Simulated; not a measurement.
# Al2O3: one candidate structure, part 2 of 3

Where does Al2O3 go from the start given, Ga3Ni2 type (P-3m1, No. 164)?

DFT r2SCAN, scalar-relativistic, plane waves, PAW.

## (3) Coarse relaxation

input.yaml: that of step 2 with these lines changed.

```diff
@@ -24 +24,6 @@
   eigenvalues: true
+relax:
+  adjacent_minimum: "off"
+  f_tol: 0.04
+  max_steps: 70
+  cell: { stress_tol: 0.4 }
```

On the command line:

```
$ dft run input.yaml --threads 1 --pin off --max-ram 2560MiB --backend cpu --events-out ev --progress --plain --runs-dir out
```

The log of the run:

```text
Warning: RAYON_NUM_THREADS=1 ignored (pool sized by the plan → 1); use --threads N
Engine: dft, x86_64-unknown-linux-gnu
Pseudopotentials: kind: paw
Pseudopotential: Al, paw, valence charge 3, recommended cutoff 500 eV (meta_gga), Al.paw
Pseudopotential: O, paw, valence charge 6, recommended cutoff 500 eV (meta_gga), O.paw
Functional definition: r2SCAN
  parameter k0 = 0.174
  parameter k1 = 0.065
  parameter a1 = 4.9479
  exchange = r2scan_x(k0 = k0, k1 = k1, a1 = a1)
  correlation = r2scan_c
Crystal: 5 atoms, lattice volume = 42.876 Å³
Basis set: ecut = 500 eV, 1107 PW (Γ), exchange–correlation on 108×108×128 points (64 copies of the dense FFT grid, shifted against one another)
Bands: 17, of which v1, the nominal top of the filled ones, is band 12 counted from 1 (11 counted from 0)
Symmetry: 12 space group operations
Space group: P-3m1 (ITA 164), of the structure as read, at distance tolerance 3.5e-5 Å
k-points: 24 of 144
Non-local potential: Al, projectors of the file, l = 0: 2, l = 1: 2, l = 2: 1
Non-local potential: O, projectors of the file, l = 0: 2, l = 1: 2, l = 2: 1
PAW form: soft (Blöchl's): semilocal exchange-correlation on the pseudo side does not see the compensation charge
PAW frozen core: Al, regenerated for the run's functional (the file was generated under x = pbe(κ = 0.804, μ = 0.2195149727645171), c = pbe(β = 0.06672455060314922))
PAW frozen core: O, regenerated for the run's functional (the file was generated under x = pbe(κ = 0.804, μ = 0.2195149727645171), c = pbe(β = 0.06672455060314922))
PAW one-centre angular grid: Al, 302 points (default); XC on 160 Gauss nodes
PAW one-centre angular grid: O, 302 points (default); XC on 160 Gauss nodes
Initial density: superposition of atomic densities (neutral atoms: chi_scale 0, normalization atom), corrected by the library's trained network
Initial wavefunctions: pseudopotential atomic-orbital guess
Functional: x = r2scan, c = r2scan; τ floored in thin density (d = 2e-4 eV/Å³)
SCF iter   1: F=-2784.925354 eV  HF=-2784.864715 eV  |F-HF|=6.06e-2  |Δ(HF+E_count)|=         —  Δρ=2.04e-2  dr2=2.58e-1  dr2_τ=2.62e-1  ethr=1.77e-3  ⟨swp⟩=5.9  Hψ=2507  notcnv=0
preconditioner: auto → none  [insulator: Δε(μ)=1.107 eV  Ē_g=15.439 eV  σ=0.100 eV  W_gap=1.00  n_scr=8 (ndim 8)  ℏωp=27.8 eV  f_vac=0.010  D(μ)=0.00/eV (n_scr^D=0)  ε∞_Penn≈4.2]
SCF iter   2: F=-2784.945715 eV  HF=-2785.093201 eV  |F-HF|=1.47e-1  |Δ(HF+E_count)|=   2.28e-1  Δρ=2.02e-2  dr2=1.70e-1  dr2_τ=2.13e-2  ethr=1.07e-3  ⟨swp⟩=3.0  Hψ=1118  notcnv=0  defer=24
SCF iter   3: F=-2785.052368 eV  HF=-2785.064942 eV  |F-HF|=1.26e-2  |Δ(HF+E_count)|=   2.83e-2  Δρ=6.81e-3  dr2=1.88e-2  dr2_τ=2.14e-3  ethr=7.10e-4  ⟨swp⟩=2.1  Hψ=722  notcnv=0  defer=24
SCF iter   4: F=-2785.061664 eV  HF=-2785.061899 eV  |F-HF|=2.35e-4  |Δ(HF+E_count)|=   3.04e-3  Δρ=2.53e-3  dr2=1.42e-3  dr2_τ=1.66e-4  ethr=7.84e-5  ⟨swp⟩=1.1  Hψ=703  notcnv=0  defer=23
SCF iter   5: F=-2785.061800 eV  HF=-2785.061823 eV  |F-HF|=2.33e-5  |Δ(HF+E_count)|=   7.58e-5  Δρ=5.54e-4  dr2=6.24e-5  dr2_τ=9.72e-6  ethr=5.90e-6  ⟨swp⟩=2.9  Hψ=826  notcnv=0  defer=23
SCF iter   6: F=-2785.061826 eV  HF=-2785.061825 eV  |F-HF|=9.94e-7  |Δ(HF+E_count)|=   2.18e-6  Δρ=1.30e-4  dr2=3.96e-6  dr2_τ=4.09e-7  ethr=2.60e-7  ⟨swp⟩=2.2  Hψ=643  notcnv=0  defer=23
SCF iter   7: F=-2785.061827 eV  HF=-2785.061827 eV  |F-HF|=1.35e-7  |Δ(HF+E_count)|=   2.17e-6  Δρ=3.75e-5  dr2=5.27e-7  dr2_τ=2.56e-8  ethr=1.65e-8  ⟨swp⟩=2.8  Hψ=708  notcnv=0  defer=23
SCF iter   8: F=-2785.061827 eV  HF=-2785.061827 eV  |F-HF|=3.07e-9  |Δ(HF+E_count)|=   1.11e-7  Δρ=3.02e-6  dr2=1.50e-9  dr2_τ=2.43e-10  ethr=4.17e-10  ⟨swp⟩=10.0  Hψ=2258  notcnv=0
SCF 1 converged in 8 iterations: F = -2785.061827 eV  dr2 = 1.50e-9
relax step   1: F+E_penalty+E_count = -2785.06182729 eV  Δ(F+E_penalty+E_count) = +0.000e0 eV  max|allowed force component| = 8.124e0 eV/Å  Δτ_max = 0.0000 Å  P = +7.642 GPa  Ω = 42.876 Å³  (8 SCF iters, dr2 threshold 1.00e-7 eV, accepted)
Crystal: 5 atoms, lattice volume = 42.765 Å³
Basis set: ecut = 500 eV, 1119 PW (Γ), exchange–correlation on 108×108×128 points (64 copies of the dense FFT grid, shifted against one another)
Initial density: handed on by an earlier stage of this run
Initial wavefunctions: those handed on with the density
iter 1 solved again at ethr=1.50e-3 eV; its pass at ethr=3.10e-3 eV (dr2=3.60e-1 eV) is discarded
SCF iter   1: F=-2788.926074 eV  HF=-2788.993682 eV  |F-HF|=6.76e-2  |Δ(HF+E_count)|=         —  Δρ=3.50e-2  dr2=3.57e-1  dr2_τ=2.97e0  ethr=1.50e-3  ⟨swp⟩=1.0  Hψ=2892  notcnv=0
preconditioner: auto → none  [insulator: Δε(μ)=2.992 eV  Ē_g=16.184 eV  σ=0.100 eV  W_gap=1.00  n_scr=8 (ndim 8)  ℏωp=27.8 eV  f_vac=0.004  D(μ)=0.00/eV (n_scr^D=0)  ε∞_Penn≈4.0]
SCF iter   2: F=-2789.100576 eV  HF=-2789.096216 eV  |F-HF|=4.36e-3  |Δ(HF+E_count)|=   1.03e-1  Δρ=1.34e-2  dr2=2.16e-2  dr2_τ=1.09e-2  ethr=1.49e-3  ⟨swp⟩=2.8  Hψ=927  notcnv=0
SCF iter   3: F=-2789.106997 eV  HF=-2789.103147 eV  |F-HF|=3.85e-3  |Δ(HF+E_count)|=   6.93e-3  Δρ=6.47e-3  dr2=3.87e-3  dr2_τ=9.72e-4  ethr=9.00e-5  ⟨swp⟩=2.8  Hψ=1015  notcnv=0  defer=7
SCF iter   4: F=-2789.107141 eV  HF=-2789.107272 eV  |F-HF|=1.31e-4  |Δ(HF+E_count)|=   4.13e-3  Δρ=3.04e-3  dr2=1.46e-3  dr2_τ=2.81e-4  ethr=1.61e-5  ⟨swp⟩=2.0  Hψ=718  notcnv=0  defer=7
SCF iter   5: F=-2789.107585 eV  HF=-2789.107881 eV  |F-HF|=2.96e-4  |Δ(HF+E_count)|=   6.09e-4  Δρ=9.90e-4  dr2=3.80e-4  dr2_τ=5.02e-5  ethr=6.07e-6  ⟨swp⟩=2.0  Hψ=736  notcnv=0  defer=7
SCF iter   6: F=-2789.107822 eV  HF=-2789.107822 eV  |F-HF|=8.64e-8  |Δ(HF+E_count)|=   5.91e-5  Δρ=2.35e-4  dr2=9.67e-6  dr2_τ=6.97e-7  ethr=1.59e-6  ⟨swp⟩=2.6  Hψ=608  notcnv=0  defer=7
SCF iter   7: F=-2789.107826 eV  HF=-2789.107826 eV  |F-HF|=5.17e-7  |Δ(HF+E_count)|=   3.85e-6  Δρ=4.65e-5  dr2=9.63e-7  dr2_τ=7.05e-8  ethr=4.03e-8  ⟨swp⟩=2.0  Hψ=668  notcnv=0  defer=7
SCF iter   8: F=-2789.107826 eV  HF=-2789.107826 eV  |F-HF|=6.99e-8  |Δ(HF+E_count)|=   3.82e-8  Δρ=1.90e-5  dr2=1.45e-7  dr2_τ=5.47e-9  ethr=2.08e-9  ⟨swp⟩=8.1  Hψ=2086  notcnv=0
SCF 2 converged in 8 iterations: F = -2789.107826 eV  dr2 = 1.45e-7
relax step   2: F+E_penalty+E_count = -2789.10782610 eV  Δ(F+E_penalty+E_count) = -4.046e0 eV  max|allowed force component| = 4.751e0 eV/Å  Δτ_max = 0.1947 Å  P = -3.308 GPa  Ω = 42.765 Å³  energy of the carried Pulay correction = +5.779e-5 eV  (8 SCF iters, dr2 threshold 5.00e-7 eV, accepted)
Crystal: 5 atoms, lattice volume = 41.153 Å³
Basis set: ecut = 500 eV, 1035 PW (Γ), exchange–correlation on 108×108×128 points (64 copies of the dense FFT grid, shifted against one another)
iter 1 solved again at ethr=1.10e-3 eV; its pass at ethr=3.10e-3 eV (dr2=2.63e-1 eV) is discarded
SCF iter   1: F=-2790.129361 eV  HF=-2790.273299 eV  |F-HF|=1.44e-1  |Δ(HF+E_count)|=         —  Δρ=2.50e-2  dr2=2.63e-1  dr2_τ=1.87e0  ethr=1.10e-3  ⟨swp⟩=1.0  Hψ=2905  notcnv=0
preconditioner: auto → none  [insulator: Δε(μ)=3.718 eV  Ē_g=17.143 eV  σ=0.100 eV  W_gap=1.00  n_scr=8 (ndim 8)  ℏωp=28.4 eV  f_vac=0.000  D(μ)=0.00/eV (n_scr^D=0)  ε∞_Penn≈3.7]
SCF iter   2: F=-2790.251974 eV  HF=-2790.259901 eV  |F-HF|=7.93e-3  |Δ(HF+E_count)|=   1.34e-2  Δρ=1.16e-2  dr2=2.32e-2  dr2_τ=7.51e-3  ethr=1.09e-3  ⟨swp⟩=2.8  Hψ=961  notcnv=0  defer=1
SCF iter   3: F=-2790.261040 eV  HF=-2790.260552 eV  |F-HF|=4.88e-4  |Δ(HF+E_count)|=   6.51e-4  Δρ=5.23e-3  dr2=3.90e-3  dr2_τ=8.01e-4  ethr=9.65e-5  ⟨swp⟩=2.1  Hψ=876  notcnv=0  defer=7
SCF iter   4: F=-2790.262110 eV  HF=-2790.261936 eV  |F-HF|=1.74e-4  |Δ(HF+E_count)|=   1.38e-3  Δρ=2.78e-3  dr2=1.04e-3  dr2_τ=2.04e-4  ethr=1.62e-5  ⟨swp⟩=2.5  Hψ=733  notcnv=0  defer=7
SCF iter   5: F=-2790.262436 eV  HF=-2790.262426 eV  |F-HF|=1.01e-5  |Δ(HF+E_count)|=   4.90e-4  Δρ=8.16e-4  dr2=9.91e-5  dr2_τ=2.57e-5  ethr=4.33e-6  ⟨swp⟩=2.2  Hψ=702  notcnv=0  defer=7
SCF iter   6: F=-2790.262469 eV  HF=-2790.262468 eV  |F-HF|=1.24e-6  |Δ(HF+E_count)|=   4.20e-5  Δρ=1.34e-4  dr2=2.84e-6  dr2_τ=2.40e-7  ethr=4.13e-7  ⟨swp⟩=2.6  Hψ=716  notcnv=0  defer=7
SCF iter   7: F=-2790.262469 eV  HF=-2790.262469 eV  |F-HF|=3.82e-9  |Δ(HF+E_count)|=   1.90e-6  Δρ=9.57e-6  dr2=3.88e-8  dr2_τ=6.08e-9  ethr=2.08e-9  ⟨swp⟩=9.2  Hψ=2183  notcnv=0
SCF 3 converged in 7 iterations: F = -2790.262469 eV  dr2 = 3.88e-8
relax step   3: F+E_penalty+E_count = -2790.26246950 eV  Δ(F+E_penalty+E_count) = -1.155e0 eV  max|allowed force component| = 1.347e0 eV/Å  Δτ_max = 0.1564 Å  P = +4.218 GPa  Ω = 41.153 Å³  energy of the carried Pulay correction = +9.147e-4 eV  (7 SCF iters, dr2 threshold 5.00e-7 eV, accepted)
[... from here on, the SCF cycles and remarks between the steps are left out ...]
relax step   4: F+E_penalty+E_count = -2790.38867530 eV  Δ(F+E_penalty+E_count) = -1.262e-1 eV  max|allowed force component| = 1.097e0 eV/Å  Δτ_max = 0.0284 Å  P = +2.660 GPa  Ω = 41.256 Å³  energy of the carried Pulay correction = +8.594e-4 eV  (6 SCF iters, dr2 threshold 5.00e-7 eV, accepted)
relax step   5: F+E_penalty+E_count = -2790.87086857 eV  Δ(F+E_penalty+E_count) = -4.822e-1 eV  max|allowed force component| = 2.602e-1 eV/Å  Δτ_max = 0.1036 Å  P = +4.755 GPa  Ω = 41.288 Å³  energy of the carried Pulay correction = +8.419e-4 eV  (7 SCF iters, dr2 threshold 5.00e-7 eV, accepted)
relax step   6: F+E_penalty+E_count = -2791.35581206 eV  Δ(F+E_penalty+E_count) = -4.849e-1 eV  max|allowed force component| = 3.263e-1 eV/Å  Δτ_max = 0.0387 Å  P = +4.205 GPa  Ω = 41.665 Å³  energy of the carried Pulay correction = +6.392e-4 eV  (7 SCF iters, dr2 threshold 5.00e-7 eV, accepted)
relax step   7: F+E_penalty+E_count = -2791.88599768 eV  Δ(F+E_penalty+E_count) = -5.302e-1 eV  max|allowed force component| = 2.359e-1 eV/Å  Δτ_max = 0.0306 Å  P = +2.539 GPa  Ω = 42.068 Å³  energy of the carried Pulay correction = +4.241e-4 eV  (7 SCF iters, dr2 threshold 5.00e-7 eV, accepted)
relax step   8: F+E_penalty+E_count = -2792.39525188 eV  Δ(F+E_penalty+E_count) = -5.093e-1 eV  max|allowed force component| = 2.325e-1 eV/Å  Δτ_max = 0.0259 Å  P = +3.569 GPa  Ω = 41.939 Å³  energy of the carried Pulay correction = +4.931e-4 eV  (7 SCF iters, dr2 threshold 5.00e-7 eV, accepted)
relax step   9: F+E_penalty+E_count = -2792.78516956 eV  Δ(F+E_penalty+E_count) = -3.899e-1 eV  max|allowed force component| = 2.124e-1 eV/Å  Δτ_max = 0.0099 Å  P = +2.263 GPa  Ω = 42.041 Å³  energy of the carried Pulay correction = +4.386e-4 eV  (6 SCF iters, dr2 threshold 5.00e-7 eV, accepted)
relax step  10: F+E_penalty+E_count = -2793.09122897 eV  Δ(F+E_penalty+E_count) = -3.061e-1 eV  max|allowed force component| = 2.328e-1 eV/Å  Δτ_max = 0.0241 Å  P = +2.209 GPa  Ω = 41.987 Å³  energy of the carried Pulay correction = +4.673e-4 eV  (6 SCF iters, dr2 threshold 5.00e-7 eV, accepted)
relax step  11: F+E_penalty+E_count = -2793.31349564 eV  Δ(F+E_penalty+E_count) = -2.223e-1 eV  max|allowed force component| = 2.450e-1 eV/Å  Δτ_max = 0.0346 Å  P = +2.383 GPa  Ω = 42.018 Å³  energy of the carried Pulay correction = +4.509e-4 eV  (7 SCF iters, dr2 threshold 5.00e-7 eV, accepted)
relax step  12: F+E_penalty+E_count = -2793.44619830 eV  Δ(F+E_penalty+E_count) = -1.327e-1 eV  max|allowed force component| = 5.404e-1 eV/Å  Δτ_max = 0.0574 Å  P = +0.558 GPa  Ω = 42.400 Å³  energy of the carried Pulay correction = +2.487e-4 eV  (7 SCF iters, dr2 threshold 5.00e-7 eV, accepted)
relax step  13: F+E_penalty+E_count = -2793.45464654 eV  Δ(F+E_penalty+E_count) = -8.448e-3 eV  max|allowed force component| = 5.799e-1 eV/Å  Δτ_max = 0.0111 Å  P = +3.811 GPa  Ω = 42.143 Å³  energy of the carried Pulay correction = +3.847e-4 eV  (6 SCF iters, dr2 threshold 5.00e-7 eV, accepted)
relax step  14: F+E_penalty+E_count = -2793.48616423 eV  Δ(F+E_penalty+E_count) = -3.152e-2 eV  max|allowed force component| = 2.160e-3 eV/Å  Δτ_max = 0.0045 Å  P = -0.216 GPa  Ω = 42.658 Å³  energy of the carried Pulay correction = +1.133e-4 eV  (6 SCF iters, dr2 threshold 5.00e-7 eV, accepted)
relax step  15: F+E_penalty+E_count = -2793.82640094 eV  Δ(F+E_penalty+E_count) = -3.402e-1 eV  max|allowed force component| = 1.801e-2 eV/Å  Δτ_max = 0.0000 Å  P = +7.015 GPa  Ω = 42.658 Å³  stress off target by 1.98e1 GPa  SCF on the basis re-selected at this cell (its energy is not comparable with the rows above)  (8 SCF iters)
relax step  16: F+E_penalty+E_count = -2793.98310214 eV  Δ(F+E_penalty+E_count) = -1.567e-1 eV  max|allowed force component| = 2.786e-1 eV/Å  Δτ_max = 0.0191 Å  P = +4.191 GPa  Ω = 43.591 Å³  energy of the carried Pulay correction = -3.501e-4 eV  (7 SCF iters, dr2 threshold 5.00e-7 eV, accepted)
relax step  17: F+E_penalty+E_count = -2794.09374546 eV  Δ(F+E_penalty+E_count) = -1.106e-1 eV  max|allowed force component| = 6.669e-2 eV/Å  Δτ_max = 0.0365 Å  P = +2.913 GPa  Ω = 44.772 Å³  energy of the carried Pulay correction = -8.180e-4 eV  (7 SCF iters, dr2 threshold 5.00e-7 eV, accepted)
relax step  18: F+E_penalty+E_count = -2794.15139914 eV  Δ(F+E_penalty+E_count) = -5.765e-2 eV  max|allowed force component| = 1.210e-1 eV/Å  Δτ_max = 0.0180 Å  P = +1.592 GPa  Ω = 45.767 Å³  energy of the carried Pulay correction = -1.176e-3 eV  (6 SCF iters, dr2 threshold 5.00e-7 eV, accepted)
relax step  19: F+E_penalty+E_count = -2794.17639730 eV  Δ(F+E_penalty+E_count) = -2.500e-2 eV  max|allowed force component| = 1.159e-2 eV/Å  Δτ_max = 0.0354 Å  P = +0.305 GPa  Ω = 47.159 Å³  energy of the carried Pulay correction = -1.719e-3 eV  (7 SCF iters, dr2 threshold 5.00e-7 eV, accepted)
relax step  20: F+E_penalty+E_count = -2794.17797313 eV  Δ(F+E_penalty+E_count) = -1.576e-3 eV  max|allowed force component| = 8.697e-2 eV/Å  Δτ_max = 0.0128 Å  P = +0.429 GPa  Ω = 47.562 Å³  energy of the carried Pulay correction = -1.859e-3 eV  (6 SCF iters, dr2 threshold 5.00e-7 eV, accepted)
relax step  21: F+E_penalty+E_count = -2794.17832515 eV  Δ(F+E_penalty+E_count) = -3.520e-4 eV  max|allowed force component| = 1.307e-2 eV/Å  Δτ_max = 0.0015 Å  P = +0.129 GPa  Ω = 47.685 Å³  energy of the carried Pulay correction = -1.913e-3 eV  (4 SCF iters, dr2 threshold 5.00e-7 eV, accepted)
relax step  22: F+E_penalty+E_count = -2794.18807924 eV  Δ(F+E_penalty+E_count) = -9.754e-3 eV  max|allowed force component| = 1.346e-2 eV/Å  Δτ_max = 0.0000 Å  P = +0.489 GPa  Ω = 47.685 Å³  stress off target by 1.11e0 GPa  SCF on the basis re-selected at this cell (its energy is not comparable with the rows above)  (6 SCF iters)
relax step  23: F+E_penalty+E_count = -2794.18990671 eV  Δ(F+E_penalty+E_count) = -1.827e-3 eV  max|allowed force component| = 5.261e-2 eV/Å  Δτ_max = 0.0113 Å  P = -0.360 GPa  Ω = 48.311 Å³  energy of the carried Pulay correction = -2.629e-4 eV  (6 SCF iters, dr2 threshold 5.00e-7 eV, accepted)
relax step  24: F+E_penalty+E_count = -2794.19037057 eV  Δ(F+E_penalty+E_count) = -4.639e-4 eV  max|allowed force component| = 1.581e-2 eV/Å  Δτ_max = 0.0069 Å  P = +0.122 GPa  Ω = 48.479 Å³  energy of the carried Pulay correction = -3.288e-4 eV  (5 SCF iters, dr2 threshold 5.00e-7 eV, accepted)
iter 1 solved again at ethr=7.94e-8 eV; its pass at ethr=3.10e-3 eV (dr2=1.91e-5 eV) is discarded
SCF iter   1: F=-2794.190661 eV  HF=-2794.190610 eV  |F-HF|=5.11e-5  |Δ(HF+E_count)|=         —  Δρ=1.32e-4  dr2=5.06e-7  dr2_τ=5.13e-7  ethr=7.94e-8  ⟨swp⟩=3.4  Hψ=3814  notcnv=0
preconditioner: auto → none  [insulator: Δε(μ)=5.683 eV  Ē_g=17.906 eV  σ=0.100 eV  W_gap=1.00  n_scr=4 (ndim 8)  ℏωp=26.1 eV  f_vac=0.031  D(μ)=0.00/eV (n_scr^D=0)  ε∞_Penn≈3.1]
SCF iter   2: F=-2794.190660 eV  HF=-2794.190651 eV  |F-HF|=9.18e-6  |Δ(HF+E_count)|=   4.12e-5  Δρ=6.60e-5  dr2=1.07e-7  dr2_τ=8.87e-7  ethr=2.11e-9  ⟨swp⟩=2.0  Hψ=651  notcnv=0
SCF iter   3: F=-2794.190661 eV  HF=-2794.190659 eV  |F-HF|=1.63e-6  |Δ(HF+E_count)|=   7.61e-6  Δρ=2.86e-5  dr2=3.76e-8  dr2_τ=1.61e-7  ethr=4.46e-10  ⟨swp⟩=2.1  Hψ=704  notcnv=0
SCF iter   4: F=-2794.190661 eV  HF=-2794.190661 eV  |F-HF|=6.51e-9  |Δ(HF+E_count)|=   1.64e-6  Δρ=3.67e-6  dr2=3.33e-9  dr2_τ=1.46e-9  ethr=1.56e-10  ⟨swp⟩=2.0  Hψ=696  notcnv=0
SCF iter   5: F=-2794.190661 eV  HF=-2794.190661 eV  |F-HF|=6.64e-11  |Δ(HF+E_count)|=   8.36e-9  Δρ=6.53e-7  dr2=1.12e-10  dr2_τ=2.44e-11  ethr=1.33e-11  ⟨swp⟩=6.1  Hψ=1819  notcnv=0
SCF 25 converged in 5 iterations: F = -2794.190661 eV  dr2 = 1.12e-10
relax step  25: F+E_penalty+E_count = -2794.19066054 eV  Δ(F+E_penalty+E_count) = -2.900e-4 eV  max|allowed force component| = 1.642e-2 eV/Å  Δτ_max = 0.0000 Å  P = +0.108 GPa  Ω = 48.479 Å³  stress off target by 1.58e-1 GPa  SCF on the basis re-selected at this cell (its energy is not comparable with the rows above)  (5 SCF iters)
basis re-selected at this cell: Δ(F+E_penalty+E_count) = -2.900e-4 eV, ΔP = -0.013 GPa vs the last step (what re-selecting the basis moved, of the pressure what is left beyond the Pulay correction that the steps carried, after the strain that the cell walked since its last selection, with what the two solves' SCF thresholds leave and, on support functions, any second-order correction that the steps lacked; it is no measure of the basis error at this ecutwfc). This SCF's stress stands 1.58e-1 GPa from its target on what of the cell is left free (relax.cell.stress_tol is 4.00e-1 GPa) and its largest allowed force component is 1.64e-2 eV/Å (relax.f_tol is 4.00e-2 eV/Å): within both
SCF converged after 5 iterations
Free energy (F): -2794.190661 eV
Harris-Foulkes:  -2794.190661 eV  (|F-HF|=6.64e-11)
Internal energy: -2794.190661 eV  (E = F + TS)
E sigma→0 (E₀):  -2794.190661 eV
Fermi energy:    8.554345 eV
--- Per-component energies (eV) ---
  E_band       = -26.099825
  E_kinetic    = 593.425670
  E_local      = -1204.056564  (includes V_loc(G=0)·N_el)
  E_nonlocal   = 159.664918
  E_hartree    = 454.728218
  E_xc         = -299.672912
  E_vxc        = -388.523095  (∫ρ·V_xc dr)
  E_paw        = -1428.079820  (= ΣΔE_a)
  E_vpaw       = -120.045451  (= ΣTr[D̂ρ^β])
  E_aug_tail   = 0.003085  (compensation charges beyond the density's cutoff)
  E_vtau       = 23.974997  (kinetic-family band-sum trace: ∫τ·v_τ [+ j·A + Jᵃ·Aᵃ] dr)
  E_ewald      = -1069.987216
  E_core_change = -0.216039  (= ΣΔE_core)
  E_smearing   = -0.000000  (= −TS)
  E_closure    = 0.000000  (closes the sum)
  Σ components = -2794.190661   (vs F -2794.190661, Δ=0.00e0)
--- Forces (eV/Å), atoms counted from 1 ---
  atom   1  Al     0.00000000    -0.00000000    -0.01642380
  atom   2  Al     0.00000000     0.00000000     0.01642380
  atom   3  O     -0.00000000     0.00000000     0.00000000
  atom   4  O      0.00000000    -0.00000000    -0.00571869
  atom   5  O      0.00000000     0.00000000     0.00571869
  max |Σ_I F_I| component: 3.70e-17 eV/Å
--- Stress (GPa, compression-positive) ---
        0.158006       0.000000       0.000000
        0.000000       0.158006       0.000000
        0.000000       0.000000       0.009153
  P = ⅓ Tr σ = 0.1084 GPa (1.084 kbar)
--- Band table (eV; the first three rows and the last of 24) ---
  k-point 0: bands = ["-14.5769", "-13.2310", "-12.2151", "0.3786", "2.7333", "3.7704", "3.7704", "4.0977", "4.0977", "4.7636", "4.7636", "5.7047", "11.3942", "14.4055", "15.2176", "19.5582", "20.6765"]
  k-point 1: bands = ["-14.5560", "-13.3029", "-12.1569", "0.2025", "3.1927", "3.7580", "3.7580", "4.1198", "4.1198", "4.7534", "4.7534", "5.3003", "11.7289", "14.2624", "15.0256", "19.7784", "20.9288"]
  k-point 2: bands = ["-14.5338", "-13.3706", "-12.1043", "0.0559", "3.7468", "3.7468", "3.8797", "4.1412", "4.1412", "4.6484", "4.7427", "4.7427", "12.1270", "14.0049", "14.8846", "19.9443", "20.8967"]
  k-point 23: bands = ["-12.3753", "-12.0981", "-12.0981", "0.0773", "0.1451", "0.1451", "1.6563", "2.1560", "2.1560", "3.9600", "4.7703", "4.7703", "16.5919", "16.5919", "17.5961", "19.2156", "19.3152"]
--- Relaxed structure (22 steps of the walk, 22 accepted, 3 SCFs on fresh bases) ---
  F+E_penalty+E_count = -2794.19066054 eV   max|allowed force component| = 1.642e-2 eV/Å   (the final SCF, on the basis selected at the relaxed cell)
  cell:  # Å, volume = 48.4795 Å³
    - [2.86373375118774, -2.0840739060526525e-32, 2.0773899782583592e-16]
    - [-1.43186687559387, 2.480066178203488, -1.0386949891291796e-16]
    - [2.5082568216451507e-16, 1.8037177379808401e-32, 6.825931779409652]
  atoms:
    - { symbol: Al, position: [0.3333333333333333, 0.6666666666666666, 0.19962706701419577] }
    - { symbol: Al, position: [0.6666666666666665, 0.3333333333333333, 0.800372932985804] }
    - { symbol: O, position: [4.1454739216942504e-34, 6.84716998579608e-35, -9.3745530850794e-20] }
    - { symbol: O, position: [0.3333333333333333, 0.6666666666666666, 0.702855854412594] }
    - { symbol: O, position: [0.6666666666666666, 0.3333333333333333, 0.29714414558740615] }
```

Wall time 47 s (1 thread of Intel Xeon 6975P-C (Granite Rapids), shared host); peak memory 0.48 GiB.

Step by step:

| step | E - E(step 1) (eV/cell) | largest force component (eV/Å) | pressure (GPa) | volume (Å³) |
| --- | --- | --- | --- | --- |
| 1 | 0.0000 | 8.1239 | 7.64 | 42.88 |
| 2 | -4.0460 | 4.7505 | -3.31 | 42.76 |
| 3 | -5.2006 | 1.3468 | 4.22 | 41.15 |
| 4 | -5.3268 | 1.0967 | 2.66 | 41.26 |
| 5 | -5.8090 | 0.2602 | 4.76 | 41.29 |
| 6 | -6.2940 | 0.3263 | 4.20 | 41.66 |
| 7 | -6.8242 | 0.2359 | 2.54 | 42.07 |
| 8 | -7.3334 | 0.2325 | 3.57 | 41.94 |
| 9 | -7.7233 | 0.2124 | 2.26 | 42.04 |
| 10 | -8.0294 | 0.2328 | 2.21 | 41.99 |
| 11 | -8.2517 | 0.2450 | 2.38 | 42.02 |
| 12 | -8.3844 | 0.5404 | 0.56 | 42.40 |
| 13 | -8.3928 | 0.5799 | 3.81 | 42.14 |
| 14 | -8.4243 | 0.0022 | -0.22 | 42.66 |
| 15 | -8.7646 | 0.0180 | 7.01 | 42.66 |
| 16 | -8.9213 | 0.2786 | 4.19 | 43.59 |
| 17 | -9.0319 | 0.0667 | 2.91 | 44.77 |
| 18 | -9.0896 | 0.1210 | 1.59 | 45.77 |
| 19 | -9.1146 | 0.0116 | 0.31 | 47.16 |
| 20 | -9.1161 | 0.0870 | 0.43 | 47.56 |
| 21 | -9.1165 | 0.0131 | 0.13 | 47.69 |
| 22 | -9.1263 | 0.0135 | 0.49 | 47.69 |
| 23 | -9.1281 | 0.0526 | -0.36 | 48.31 |
| 24 | -9.1285 | 0.0158 | 0.12 | 48.48 |
| 25 | -9.1288 | 0.0164 | 0.11 | 48.48 |

Step 1 is the start. Steps 15, 22, 25 each repeat the geometry before them on a plane-wave basis chosen anew, so the energy can jump there without any move.

|  | before | after | change |
| --- | --- | --- | --- |
| a (Å) | 3.448 | 2.864 | -17.0 % |
| b (Å) | 3.448 | 2.864 | -17.0 % |
| c (Å) | 4.164 | 6.826 | +63.9 % |
| volume (Å³/atom) | 8.58 | 9.70 | +13.1 % |
| shortest distance (Å) | 2.028 | 1.782 | -12.1 % |
| space group (0.01 Å) | P-3m1 | P-3m1 | same |

The run keeps the 12 symmetry operations of the start, so it could not have lowered the symmetry.

[end of part 2 of 3]
